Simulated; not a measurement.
# InSn2Te3: a closer look at a trial structure, part 2 of 4

This session takes a relaxed cell of InSn2Te3 and sets out to see whether it has a gap, which orbitals make up the states near it and how charge is shared, tighten the relaxation, compute its phonons and see how the gap depends on the functional.

DFT PBE, scalar-relativistic, plane waves, PAW. The steps go on from the part before.

## (3) Tight relaxation for the response runs, on the response runs' mesh and smearing

input.yaml reads:

```yaml
crystal:
  lattice:
    - [3.7328014549, -6.3308480599, 0.0]
    - [3.7328014549, 6.3308480599, 0.0]
    - [0.0, 0.0, 5.4995762418]
  atoms:
    - { symbol: In, position: [0.0, 0.0, 0.4049021908] }
    - { symbol: Sn, position: [0.2518900436, 0.2518900436, 0.8569702312] }
    - { symbol: Sn, position: [0.7481099564, 0.7481099564, 0.8569702312] }
    - { symbol: Te, position: [0.1640861946, 0.8359138054, 0.0316566545] }
    - { symbol: Te, position: [0.8359138054, 0.1640861946, 0.0316566545] }
    - { symbol: Te, position: [0.5, 0.5, 0.2794894877] }
basis:
  ecutwfc: 420
kpoints:
  mp_grid: { grid: [6, 6, 8] }
hamiltonian:
  xc: pbe
scf:
  occupations: { method: fermi_dirac, width: 0.15 }
output:
  forces: true
  stress: true
  eigenvalues: true
relax:
  adjacent_minimum: "off"
  f_tol: 0.001
  max_steps: 60
  cell: { stress_tol: 0.01 }
```

On the command line:

```bash
> dft run input.yaml --threads 4 --pin off --max-ram 8192MiB --backend cpu --events-out ev --progress --plain --runs-dir out
```

Standard output:

```text
Warning: RAYON_NUM_THREADS=4 ignored (pool sized by the plan → 4); use --threads N
band count auto-derived: 56 (N_el = 89.0; filled up to band 45; 54 by the electrons, moments and atoms)
Engine: dft, x86_64-unknown-linux-gnu
Pseudopotentials: kind: paw
Pseudopotential: In, paw, valence charge 13, recommended cutoff 420 eV (normal), In.paw
Pseudopotential: Sn, paw, valence charge 14, recommended cutoff 420 eV (normal), Sn.paw
Pseudopotential: Te, paw, valence charge 16, recommended cutoff 420 eV (normal), Te.paw
Functional definition: PBE
  parameter kappa = 0.804
  parameter beta = 0.06672455060314922
  exchange = pbe_x(kappa = kappa, mu = beta*pi^2/3)
  correlation = pbe_c(beta = beta)
Crystal: 6 atoms, lattice volume = 259.930 Å³
Basis set: ecut = 420 eV, 5079 PW (Γ), exchange–correlation on 100×100×80 points (8 copies of the dense FFT grid, shifted against one another)
Bands: 56, of which v1, the nominal top of the filled ones, is band 45 counted from 1 (44 counted from 0)
Symmetry: 4 space group operations
Space group: Cmm2 (ITA 35), of the structure as read, at distance tolerance 6.4e-5 Å
k-points: 65 of 288 (time reversal used)
Non-local potential: In, projectors of the file, l = 0: 2, l = 1: 2, l = 2: 2, l = 3: 2
Non-local potential: Sn, projectors of the file, l = 0: 2, l = 1: 2, l = 2: 2, l = 3: 2
Non-local potential: Te, projectors of the file, l = 0: 2, l = 1: 2, l = 2: 2, l = 3: 2
PAW form: soft (Blöchl's): semilocal exchange-correlation on the pseudo side does not see the compensation charge
PAW one-centre angular grid: In, 590 points (default); XC on 64 Gauss nodes
PAW one-centre angular grid: Sn, 590 points (default); XC on 64 Gauss nodes
PAW one-centre angular grid: Te, 590 points (default); XC on 64 Gauss nodes
Initial density: superposition of atomic densities (neutral atoms: chi_scale 0, normalization atom), corrected by the library's trained network
Initial wavefunctions: pseudopotential atomic-orbital guess
Functional: x = pbe(κ = 0.804, μ = 0.2195149727645171), c = pbe(β = 0.06672455060314922)
SCF iter   1: F=—  HF=-38586.789754 eV  |F-HF|=—  |Δ(HF+E_count)|=         —  Δρ=1.84e-3  dr2=1.19e-2  ethr=1.77e-3  ⟨swp⟩=8.7  Hψ=15787  notcnv=0
preconditioner: auto → LDOS  [metal: Δε(μ)=0.020 eV  Ē_g=10.600 eV  σ=0.150 eV  W_gap=0.03  n_scr=52 (ndim 8)  ℏωp=14.4 eV  f_vac=0.200  D(μ)=2.18/eV (n_scr^D=8)  β→1.0]
SCF iter   2: F=—  HF=-38586.788309 eV  |F-HF|=—  |Δ(HF+E_count)|=   1.45e-3  Δρ=1.24e-3  dr2=6.58e-3  ethr=1.34e-5  ⟨swp⟩=2.9  Hψ=9219  notcnv=0
SCF iter   3: F=—  HF=-38586.786392 eV  |F-HF|=—  |Δ(HF+E_count)|=   1.92e-3  Δρ=3.92e-4  dr2=1.09e-3  ethr=7.39e-6  ⟨swp⟩=2.0  Hψ=5879  notcnv=0
SCF iter   4: F=—  HF=-38586.786166 eV  |F-HF|=—  |Δ(HF+E_count)|=   2.26e-4  Δρ=1.53e-4  dr2=6.96e-5  ethr=1.22e-6  ⟨swp⟩=2.0  Hψ=6528  notcnv=0
SCF iter   5: F=—  HF=-38586.786126 eV  |F-HF|=—  |Δ(HF+E_count)|=   3.93e-5  Δρ=3.77e-5  dr2=3.56e-6  ethr=7.82e-8  ⟨swp⟩=2.0  Hψ=6543  notcnv=0
SCF iter   6: F=—  HF=-38586.786128 eV  |F-HF|=—  |Δ(HF+E_count)|=   1.49e-6  Δρ=1.39e-5  dr2=7.20e-7  ethr=4.00e-9  ⟨swp⟩=2.0  Hψ=5915  notcnv=0
SCF iter   7: F=-38586.786128 eV  HF=-38586.786128 eV  |F-HF|=6.43e-9  |Δ(HF+E_count)|=   4.32e-8  Δρ=3.53e-6  dr2=2.52e-8  ethr=1.12e-10  ⟨swp⟩=6.5  Hψ=17149  notcnv=0
SCF 1 converged in 7 iterations: F = -38586.786128 eV  dr2 = 2.52e-8
relax step   1: F+E_penalty+E_count = -38586.78612770 eV  Δ(F+E_penalty+E_count) = +0.000e0 eV  max|allowed force component| = 3.685e-2 eV/Å  Δτ_max = 0.0000 Å  P = +0.116 GPa  Ω = 259.930 Å³  (7 SCF iters, dr2 threshold 1.00e-7 eV, accepted)
Crystal: 6 atoms, lattice volume = 260.564 Å³
Basis set: ecut = 420 eV, 5103 PW (Γ), exchange–correlation on 100×100×80 points (8 copies of the dense FFT grid, shifted against one another)
Initial density: handed on by an earlier stage of this run
Initial wavefunctions: those handed on with the density
iter 1 solved again at ethr=2.27e-7 eV; its pass at ethr=3.10e-3 eV (dr2=2.02e-4 eV) is discarded
SCF iter   1: F=—  HF=-38586.786942 eV  |F-HF|=—  |Δ(HF+E_count)|=         —  Δρ=2.24e-4  dr2=1.72e-4  ethr=2.27e-7  ⟨swp⟩=3.0  Hψ=17854  notcnv=0
preconditioner: auto → LDOS  [metal: Δε(μ)=0.010 eV  Ē_g=10.589 eV  σ=0.150 eV  W_gap=0.02  n_scr=54 (ndim 8)  ℏωp=14.4 eV  f_vac=0.200  D(μ)=2.24/eV (n_scr^D=8)  β→1.0]
SCF iter   2: F=—  HF=-38586.786936 eV  |F-HF|=—  |Δ(HF+E_count)|=   6.53e-6  Δρ=1.16e-4  dr2=8.16e-5  ethr=1.93e-7  ⟨swp⟩=2.0  Hψ=5574  notcnv=0
SCF iter   3: F=—  HF=-38586.786888 eV  |F-HF|=—  |Δ(HF+E_count)|=   4.80e-5  Δρ=4.94e-5  dr2=1.64e-5  ethr=9.17e-8  ⟨swp⟩=2.0  Hψ=5572  notcnv=0
SCF iter   4: F=—  HF=-38586.786883 eV  |F-HF|=—  |Δ(HF+E_count)|=   4.18e-6  Δρ=1.40e-5  dr2=5.35e-7  ethr=1.85e-8  ⟨swp⟩=2.0  Hψ=5559  notcnv=0
SCF iter   5: F=-38586.786883 eV  HF=-38586.786883 eV  |F-HF|=1.42e-8  |Δ(HF+E_count)|=   1.55e-7  Δρ=2.94e-6  dr2=3.95e-8  ethr=1.14e-10  ⟨swp⟩=7.4  Hψ=15732  notcnv=0
SCF 2 converged in 5 iterations: F = -38586.786883 eV  dr2 = 3.95e-8
relax step   2: F+E_penalty+E_count = -38586.78688322 eV  Δ(F+E_penalty+E_count) = -7.555e-4 eV  max|allowed force component| = 1.929e-2 eV/Å  Δτ_max = 0.0083 Å  P = -0.024 GPa  Ω = 260.564 Å³  energy of the carried Pulay correction = -8.750e-5 eV  (5 SCF iters, dr2 threshold 1.01e-7 eV, accepted)
Crystal: 6 atoms, lattice volume = 260.649 Å³
Basis set: ecut = 420 eV, 5099 PW (Γ), exchange–correlation on 100×100×80 points (8 copies of the dense FFT grid, shifted against one another)
iter 1 solved again at ethr=7.48e-8 eV; its pass at ethr=3.10e-3 eV (dr2=6.66e-5 eV) is discarded
SCF iter   1: F=—  HF=-38586.787215 eV  |F-HF|=—  |Δ(HF+E_count)|=         —  Δρ=1.21e-4  dr2=5.84e-5  ethr=7.48e-8  ⟨swp⟩=3.0  Hψ=17526  notcnv=0
preconditioner: auto → LDOS  [metal: Δε(μ)=0.008 eV  Ē_g=10.588 eV  σ=0.150 eV  W_gap=0.01  n_scr=54 (ndim 8)  ℏωp=14.4 eV  f_vac=0.199  D(μ)=2.26/eV (n_scr^D=8)  β→1.0]
SCF iter   2: F=—  HF=-38586.787215 eV  |F-HF|=—  |Δ(HF+E_count)|=   2.08e-7  Δρ=4.92e-5  dr2=9.10e-6  ethr=6.56e-8  ⟨swp⟩=2.0  Hψ=5572  notcnv=0
SCF iter   3: F=—  HF=-38586.787175 eV  |F-HF|=—  |Δ(HF+E_count)|=   3.97e-5  Δρ=2.78e-5  dr2=4.18e-6  ethr=1.02e-8  ⟨swp⟩=2.0  Hψ=6550  notcnv=0
SCF iter   4: F=—  HF=-38586.787174 eV  |F-HF|=—  |Δ(HF+E_count)|=   1.22e-6  Δρ=6.88e-6  dr2=1.52e-7  ethr=4.69e-9  ⟨swp⟩=2.0  Hψ=5559  notcnv=0
SCF iter   5: F=-38586.787174 eV  HF=-38586.787174 eV  |F-HF|=1.57e-8  |Δ(HF+E_count)|=   3.54e-8  Δρ=1.87e-6  dr2=2.07e-8  ethr=2.61e-11  ⟨swp⟩=7.4  Hψ=15635  notcnv=0
SCF 3 converged in 5 iterations: F = -38586.787174 eV  dr2 = 2.07e-8
relax step   3: F+E_penalty+E_count = -38586.78717371 eV  Δ(F+E_penalty+E_count) = -2.905e-4 eV  max|allowed force component| = 1.368e-2 eV/Å  Δτ_max = 0.0029 Å  P = -0.030 GPa  Ω = 260.649 Å³  energy of the carried Pulay correction = -9.916e-5 eV  (5 SCF iters, dr2 threshold 2.33e-8 eV, accepted)
[... from here on, the SCF cycles and remarks between the steps are left out ...]
relax step   4: F+E_penalty+E_count = -38586.78758223 eV  Δ(F+E_penalty+E_count) = -4.085e-4 eV  max|allowed force component| = 5.031e-3 eV/Å  Δτ_max = 0.0099 Å  P = -0.009 GPa  Ω = 259.468 Å³  energy of the carried Pulay correction = +6.381e-5 eV  (6 SCF iters, dr2 threshold 1.17e-8 eV, accepted)
relax step   5: F+E_penalty+E_count = -38586.78790581 eV  Δ(F+E_penalty+E_count) = -3.236e-4 eV  max|allowed force component| = 7.320e-3 eV/Å  Δτ_max = 0.0116 Å  P = +0.006 GPa  Ω = 258.108 Å³  energy of the carried Pulay correction = +2.526e-4 eV  (7 SCF iters, dr2 threshold 2.05e-9 eV, accepted)
relax step   6: F+E_penalty+E_count = -38586.78786753 eV  Δ(F+E_penalty+E_count) = +3.828e-5 eV  max|allowed force component| = 1.004e-2 eV/Å  Δτ_max = 0.0013 Å  P = -0.017 GPa  Ω = 258.336 Å³  energy of the carried Pulay correction = +2.209e-4 eV  (5 SCF iters, dr2 threshold 3.35e-9 eV, rejected (line search))
relax step   7: F+E_penalty+E_count = -38586.78792962 eV  Δ(F+E_penalty+E_count) = -2.381e-5 eV  max|allowed force component| = 2.294e-3 eV/Å  Δτ_max = 0.0013 Å  P = -0.002 GPa  Ω = 258.071 Å³  energy of the carried Pulay correction = +2.578e-4 eV  (8 SCF iters, accepted)
relax step   8: F+E_penalty+E_count = -38586.78797414 eV  Δ(F+E_penalty+E_count) = -4.452e-5 eV  max|allowed force component| = 1.189e-3 eV/Å  Δτ_max = 0.0016 Å  P = +0.001 GPa  Ω = 257.802 Å³  energy of the carried Pulay correction = +2.952e-4 eV  (6 SCF iters, dr2 threshold 3.29e-10 eV, accepted)
relax step   9: F+E_penalty+E_count = -38586.78801204 eV  Δ(F+E_penalty+E_count) = -3.790e-5 eV  max|allowed force component| = 1.174e-3 eV/Å  Δτ_max = 0.0023 Å  P = -0.001 GPa  Ω = 257.544 Å³  energy of the carried Pulay correction = +3.313e-4 eV  (7 SCF iters, dr2 threshold 8.84e-11 eV, accepted)
relax step  10: F+E_penalty+E_count = -38586.78801354 eV  Δ(F+E_penalty+E_count) = -1.496e-6 eV  max|allowed force component| = 3.055e-4 eV/Å  Δτ_max = 0.0002 Å  P = +0.001 GPa  Ω = 257.536 Å³  energy of the carried Pulay correction = +3.324e-4 eV  (5 SCF iters, dr2 threshold 8.61e-11 eV, accepted)
Initial wavefunctions: pseudopotential atomic-orbital guess (no wavefunctions were taken with the density)
iter 1 solved again at ethr=8.88e-7 eV; its pass at ethr=3.10e-3 eV (dr2=7.90e-4 eV) is discarded
SCF iter   1: F=—  HF=-38586.787305 eV  |F-HF|=—  |Δ(HF+E_count)|=         —  Δρ=4.38e-5  dr2=1.65e-7  ethr=8.88e-7  ⟨swp⟩=3.0  Hψ=24992  notcnv=0
eigensolver tolerance schedule: the retry pair's looser diagonalisation over-reported the residual by 4800.63 of it (diagonalisation noise at an unbounded share of the residual, at the tolerance the schedule requests for it); recorded, not acted on — ethr = c·dr2/N_el stays at c = 1.0e-1
SCF iter   2: F=—  HF=-38586.787697 eV  |F-HF|=—  |Δ(HF+E_count)|=   3.91e-4  Δρ=2.64e-6  dr2=1.66e-8  ethr=1.85e-10  ⟨swp⟩=3.0  Hψ=8185  notcnv=0
SCF iter   3: F=—  HF=-38586.787697 eV  |F-HF|=—  |Δ(HF+E_count)|=   4.88e-9  Δρ=1.51e-6  dr2=5.59e-9  ethr=1.87e-11  ⟨swp⟩=2.0  Hψ=6589  notcnv=0
SCF iter   4: F=—  HF=-38586.787697 eV  |F-HF|=—  |Δ(HF+E_count)|=   8.61e-9  Δρ=3.79e-7  dr2=2.97e-10  ethr=6.28e-12  ⟨swp⟩=2.0  Hψ=4908  notcnv=0
SCF iter   5: F=—  HF=-38586.787697 eV  |F-HF|=—  |Δ(HF+E_count)|=  9.90e-10  Δρ=1.23e-7  dr2=5.35e-11  ethr=1.00e-12  ⟨swp⟩=2.0  Hψ=6480  notcnv=0
SCF iter   6: F=-38586.787697 eV  HF=-38586.787697 eV  |F-HF|=0.00e0  |Δ(HF+E_count)|=  4.37e-11  Δρ=2.21e-8  dr2=1.49e-12  ethr=1.00e-12  ⟨swp⟩=7.7  Hψ=18782  notcnv=0
SCF 11 converged in 6 iterations: F = -38586.787697 eV  dr2 = 1.49e-12
relax step  11: F+E_penalty+E_count = -38586.78769686 eV  Δ(F+E_penalty+E_count) = +3.167e-4 eV  max|allowed force component| = 3.402e-4 eV/Å  Δτ_max = 0.0000 Å  P = +0.000 GPa  Ω = 257.536 Å³  stress off target by 7.69e-4 GPa  SCF on the basis re-selected at this cell (its energy is not comparable with the rows above)  (6 SCF iters)
basis re-selected at this cell: Δ(F+E_penalty+E_count) = +3.167e-4 eV, ΔP = -0.000 GPa vs the last step (what re-selecting the basis moved, of the pressure what is left beyond the Pulay correction that the steps carried, after the strain that the cell walked since its last selection, with what the two solves' SCF thresholds leave and, on support functions, any second-order correction that the steps lacked; it is no measure of the basis error at this ecutwfc). This SCF's stress stands 7.69e-4 GPa from its target on what of the cell is left free (relax.cell.stress_tol is 1.00e-2 GPa) and its largest allowed force component is 3.40e-4 eV/Å (relax.f_tol is 1.00e-3 eV/Å): within both
SCF converged after 6 iterations
Free energy (F): -38586.787697 eV
Harris-Foulkes:  -38586.787697 eV  (|F-HF|=0.00e0)
Internal energy: -38586.613890 eV  (E = F + TS)
E sigma→0 (E₀):  -38586.700794 eV
Entropy (-TS):   -0.173807 eV (-28.968 meV/atom)
Fermi energy:    5.153983 eV
--- Per-component energies (eV) ---
  E_band       = -1334.061453
  E_kinetic    = 1150.947277
  E_local      = -9748.837075  (includes V_loc(G=0)·N_el)
  E_nonlocal   = -629.257325
  E_hartree    = 5319.509874
  E_xc         = -1351.419001
  E_vxc        = -600.332928  (∫ρ·V_xc dr)
  E_paw        = -26409.413969  (= ΣΔE_a)
  E_vpaw       = -2145.600641  (= ΣTr[D̂ρ^β])
  E_aug_tail   = -0.000544  (compensation charges beyond the density's cutoff)
  E_ewald      = -6918.143127
  E_smearing   = -0.173807  (= −TS)
  E_closure    = 0.000000  (closes the sum)
  Σ components = -38586.787697   (vs F -38586.787697, Δ=0.00e0)
--- Forces (eV/Å), atoms counted from 1 ---
  atom   1  In     0.00000000     0.00000000    -0.00003509
  atom   2  Sn     0.00022928     0.00000000     0.00001443
  atom   3  Sn    -0.00022928    -0.00000000     0.00001443
  atom   4  Te    -0.00000000    -0.00034015    -0.00011189
  atom   5  Te     0.00000000     0.00034015    -0.00011189
  atom   6  Te    -0.00000000    -0.00000000     0.00023013
  max |Σ_I F_I| component: 1.12e-7 eV/Å
--- Stress (GPa, compression-positive) ---
       -0.000240      -0.000000      -0.000000
       -0.000000       0.000148      -0.000000
       -0.000000      -0.000000       0.000769
  P = ⅓ Tr σ = 0.0002 GPa (0.002 kbar)
--- Band table (eV; the first three rows and the last of 65) ---
  k-point 0: bands = ["-31.2589", "-31.2586", "-31.2557", "-31.2546", "-31.2401", "-31.2394", "-31.2359", "-31.2357", "-31.2342", "-31.2336", "-31.1301", "-31.1299", "-30.9881", "-30.9423", "-30.9110", "-16.2555", "-16.2525", "-16.2340", "-16.2329", "-16.2222", "-16.2127", "-16.2087", "-16.2085", "-16.2043", "-16.1840", "-9.2818", "-9.2671", "-9.2659", "-9.2289", "-9.2210", "-6.4207", "-5.1744", "-5.1132", "-1.6782", "-1.2713", "0.6652", "1.9771", "2.2334", "2.6609", "2.6957", "3.6475", "3.8561", "4.3446", "4.5388", "4.8237", "6.0440", "6.8886", "7.6816", "8.0409", "8.1816", "8.2590", "8.5854", "9.9937", "10.6201", "10.9546", "11.0173"]
  k-point 1: bands = ["-31.2589", "-31.2586", "-31.2557", "-31.2546", "-31.2401", "-31.2394", "-31.2359", "-31.2357", "-31.2342", "-31.2336", "-31.1301", "-31.1299", "-30.9881", "-30.9423", "-30.9110", "-16.2555", "-16.2525", "-16.2342", "-16.2329", "-16.2222", "-16.2126", "-16.2087", "-16.2086", "-16.2043", "-16.1840", "-9.2801", "-9.2680", "-9.2675", "-9.2288", "-9.2198", "-6.3998", "-5.1650", "-5.1037", "-1.6354", "-1.3810", "0.4243", "2.1529", "2.2448", "2.6834", "2.7191", "3.4432", "3.5244", "4.5820", "4.6649", "4.8131", "6.5380", "6.8995", "7.7080", "8.0675", "8.1652", "8.3018", "8.6721", "10.1971", "10.4127", "10.7468", "11.0420"]
  k-point 2: bands = ["-31.2589", "-31.2586", "-31.2557", "-31.2546", "-31.2401", "-31.2394", "-31.2359", "-31.2357", "-31.2342", "-31.2336", "-31.1301", "-31.1299", "-30.9881", "-30.9423", "-30.9110", "-16.2555", "-16.2524", "-16.2346", "-16.2329", "-16.2221", "-16.2122", "-16.2086", "-16.2086", "-16.2044", "-16.1838", "-9.2764", "-9.2712", "-9.2705", "-9.2286", "-9.2165", "-6.3469", "-5.1419", "-5.0811", "-1.6556", "-1.5238", "0.1774", "1.7210", "2.2728", "2.7285", "2.7667", "3.2837", "3.6059", "4.6564", "4.7734", "5.0763", "7.1971", "7.4110", "7.5193", "7.9491", "8.0529", "8.9193", "8.9724", "10.0108", "10.4669", "10.5585", "10.9716"]
  k-point 64: bands = ["-31.2592", "-31.2583", "-31.2555", "-31.2547", "-31.2401", "-31.2394", "-31.2360", "-31.2356", "-31.2339", "-31.2338", "-31.1301", "-31.1299", "-30.9881", "-30.9423", "-30.9110", "-16.2555", "-16.2523", "-16.2352", "-16.2330", "-16.2221", "-16.2117", "-16.2087", "-16.2086", "-16.2044", "-16.1836", "-9.2774", "-9.2739", "-9.2718", "-9.2283", "-9.2112", "-6.0753", "-5.3376", "-5.1050", "-2.0669", "-1.4294", "0.0981", "1.5913", "1.9961", "2.4022", "3.2165", "3.5498", "4.0368", "4.2226", "4.9576", "5.9727", "7.0017", "7.7032", "7.7071", "7.9750", "8.2213", "8.4773", "9.4198", "10.1656", "10.4934", "10.8473", "10.9558"]
--- Relaxed structure (10 steps of the walk, 9 accepted, 1 SCFs on fresh bases) ---
  F+E_penalty+E_count = -38586.78769686 eV   max|allowed force component| = 3.402e-4 eV/Å   (the final SCF, on the basis selected at the relaxed cell)
  cell:  # Å, volume = 257.5360 Å³
    - [3.7341358098273973, -6.235283775840627, 3.331005132807856e-18]
    - [3.7341358098273973, 6.235283775840627, -3.3310051328078616e-18]
    - [-3.941679651503291e-33, -2.8936276019224697e-18, 5.530465499595679]
  atoms:
    - { symbol: In, position: [-1.6218403330105546e-20, 4.116208486356608e-21, 0.40537000284288377] }
    - { symbol: Sn, position: [0.2520657672635495, 0.2520657672635495, 0.8580127284050963] }
    - { symbol: Sn, position: [0.7479342327364504, 0.7479342327364504, 0.8580127284050963] }
    - { symbol: Te, position: [0.16667298780252837, 0.8333270121974715, 0.030197477994129585] }
    - { symbol: Te, position: [0.8333270121974715, 0.16667298780252837, 0.030197477994129588] }
    - { symbol: Te, position: [0.49999999999999994, 0.49999999999999994, 0.2798550342586639] }
```

It took 10 min on 4 threads of Intel Xeon at 2.50GHz (Skylake/Cascade Lake), shared host; peak memory 1.2 GiB.

The steps of the relaxation:

| step | E - E(step 1) (eV/cell) | largest force component (eV/Å) | pressure (GPa) | volume (Å³) |
| --- | --- | --- | --- | --- |
| 1 | 0.0000 | 0.0368 | 0.12 | 259.93 |
| 2 | -0.0008 | 0.0193 | -0.02 | 260.56 |
| 3 | -0.0010 | 0.0137 | -0.03 | 260.65 |
| 4 | -0.0015 | 0.0050 | -0.01 | 259.47 |
| 5 | -0.0018 | 0.0073 | 0.01 | 258.11 |
| 6 | -0.0017 | 0.0100 | -0.02 | 258.34 |
| 7 | -0.0018 | 0.0023 | 0.00 | 258.07 |
| 8 | -0.0018 | 0.0012 | 0.00 | 257.80 |
| 9 | -0.0019 | 0.0012 | 0.00 | 257.54 |
| 10 | -0.0019 | 0.0003 | 0.00 | 257.54 |
| 11 | -0.0016 | 0.0003 | 0.00 | 257.54 |

Step 1 is the start. Step 11 repeats the geometry before it on a plane-wave basis chosen anew for that cell, so its energy need not be comparable with the rows above. Step 6 was tried and not accepted.

Lengths and angles in the start's conventional setting:

|  | before | after | change |
| --- | --- | --- | --- |
| a (Å) | 7.466 | 7.468 | 0.0 % |
| b (Å) | 12.662 | 12.471 | -1.5 % |
| c (Å) | 5.500 | 5.530 | +0.6 % |
| volume (Å³/atom) | 43.32 | 42.92 | -0.9 % |
| shortest distance (Å) | 2.921 | 2.937 | +0.6 % |
| space group (0.01 Å) | Cmm2 | Cmm2 | same |

Forces and stress were held to the start's 4 operations: a distortion of lower symmetry was not tested.

## (4) Changing settings: ecutwfc 51.4 Ry, accuracy medium

input.yaml reads:

```yaml
crystal:
  lattice:
    - [3.7341358098, -6.2352837758, 0.0]
    - [3.7341358098, 6.2352837758, 0.0]
    - [0.0, 0.0, 5.5304654996]
  atoms:
    - { symbol: In, position: [0.0, 0.0, 0.4053700028] }
    - { symbol: Sn, position: [0.2520657673, 0.2520657673, 0.8580127284] }
    - { symbol: Sn, position: [0.7479342327, 0.7479342327, 0.8580127284] }
    - { symbol: Te, position: [0.1666729878, 0.8333270122, 0.030197478] }
    - { symbol: Te, position: [0.8333270122, 0.1666729878, 0.030197478] }
    - { symbol: Te, position: [0.5, 0.5, 0.2798550343] }
basis:
  ecutwfc: "51.4 Ry"
kpoints:
  mp_grid: { grid: [6, 6, 8] }
hamiltonian:
  xc: pbe
scf:
  occupations: { method: fermi_dirac, width: 0.15 }
output:
  forces: true
  eigenvalues: true
  stress: true
accuracy: medium
```

On the command line:

```bash
> dft run input.yaml --threads 4 --pin off --max-ram 8192MiB --backend cpu --events-out ev --progress --plain --runs-dir out
```

Standard output (excerpt; [...] marks lines left out):

```text
Warning: RAYON_NUM_THREADS=4 ignored (pool sized by the plan → 4); use --threads N
band count auto-derived: 56 (N_el = 89.0; filled up to band 45; 54 by the electrons, moments and atoms)
[...]
Pseudopotentials: kind: paw
Pseudopotential: In, paw, valence charge 13, recommended cutoff 420 eV (normal), In.paw
Pseudopotential: Sn, paw, valence charge 14, recommended cutoff 420 eV (normal), Sn.paw
[...]
  atom   3  Sn     0.00026964     0.00000000     0.00086441
  atom   4  Te    -0.00000000     0.00103615    -0.00013492
  atom   5  Te     0.00000000    -0.00103615    -0.00013492
  atom   6  Te     0.00000000    -0.00000000    -0.00065817
[...]
--- Stress (GPa, compression-positive) ---
       -0.003957      -0.000000      -0.000000
       -0.000000      -0.003319      -0.000000
       -0.000000      -0.000000      -0.002560
  P = ⅓ Tr σ = -0.0033 GPa (-0.033 kbar)
--- Band table (eV; the first three rows and the last of 65) ---
[...]
```

Run time: 1.9 min. Hardware: 4 threads of Intel Xeon at 2.50GHz (Skylake/Cascade Lake), shared host; peak memory 1.9 GiB.

| run | ending | energy change | pressure (GPa) | gap (eV) | force (eV/Å) | cycles | time |
| --- | --- | --- | --- | --- | --- | --- | --- |
| step 3 | converged | 0 | 0.0 | 0.00 | 0.00 | 67 | 10 min |
| variant | converged | -1.1 meV/atom | 0.0 | 0.00 | 0.00 | 7 | 1.9 min |

Changing the cutoff and accuracy level moves the energy by -1.1 meV/atom.

(Part 2 of 4 ends here.)
